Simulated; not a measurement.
# CrAuS2: the cost of one run

Computed with an electronic-structure code (DFT, PAW plane waves, r2scan, unless a step's input says otherwise).

## 1. The system as given

Symmetry: R3m, No. 160, trigonal system. The conventional cell has a = 3.482 Å, b = 3.482 Å, c = 21.463 Å, α = 90.00°, β = 90.00°, γ = 120.00°. Around Cr (site symmetry 3m) lie 6 S at 2.37 to 2.38 Å. S (site symmetry 3m) has 1 Au at 2.31 Å and 3 Cr at 2.38 Å as nearest neighbours. S (site symmetry 3m) is surrounded by 1 Au at 2.31 Å and 3 Cr at 2.37 Å. Around Au (site symmetry 3m) lie 2 S at 2.31 Å.

As a file:

```cif
data_structure
_symmetry_space_group_name_H-M 'R3m:H'
_symmetry_Int_Tables_number 160
_cell_length_a 3.4823
_cell_length_b 3.4823
_cell_length_c 21.4630
_cell_angle_alpha 90.000
_cell_angle_beta 90.000
_cell_angle_gamma 120.000
_cell_volume 225.40
loop_
_atom_site_label
_atom_site_type_symbol
_atom_site_symmetry_multiplicity
_atom_site_Wyckoff_symbol
_atom_site_fract_x
_atom_site_fract_y
_atom_site_fract_z
_atom_site_occupancy
Cr1 Cr 3 a 0.66667 0.33333 0.00007 1
S1 S 3 a 0.00000 0.00000 0.05970 1
S2 S 3 a 0.00000 0.00000 0.27470 1
Au1 Au 3 a 0.00000 0.00000 0.16730 1
```

## 2. A run

Contents of input.yaml:

```yaml
crystal:
  lattice:
    - [3.4823, 2.01050684, 14.30866667]
    - [-1.74115, 1.00525342, 7.15433333]
    - [0.0, -2.01050684, 7.15433333]
  atoms:
    - { symbol: Cr, position: [0.16663333, 0.33326667, 0.33326667], spin: 3.0 }
    - { symbol: S, position: [0.47015, 0.9403, 0.9403] }
    - { symbol: S, position: [0.36265, 0.7253, 0.7253] }
    - { symbol: Au, position: [0.41635, 0.8327, 0.8327] }
    - { symbol: Cr, position: [0.66663333, 0.33326667, 0.33326667], spin: 3.0 }
    - { symbol: S, position: [0.97015, 0.9403, 0.9403] }
    - { symbol: S, position: [0.86265, 0.7253, 0.7253] }
    - { symbol: Au, position: [0.91635, 0.8327, 0.8327] }
  symmetry: { tolerance: 0.0003 }
hamiltonian:
  xc: r2scan
  pseudopotentials: { kind: paw, paw: { folder: soft_1 } }
basis:
  ecutwfc: 500
magnetization:
  spin_polarized: true
scf:
  occupations: { method: fermi_dirac, width: 0.05 }
kpoints:
  mp_grid: { grid: [4, 7, 7], shift: [0, 0, 0] }
output:
  forces: true
  stress: true
  eigenvalues: true
```

Command:

```
dft run input.yaml --threads 2 --pin off --max-ram 5632MiB --backend cpu --events-out ev --progress --plain --runs-dir out
```

Q: Estimate wall time and peak memory on 2 threads of Intel Xeon Platinum 8488C (Sapphire Rapids), shared host.

About 2.3 min, with a peak of 1.3 GiB.
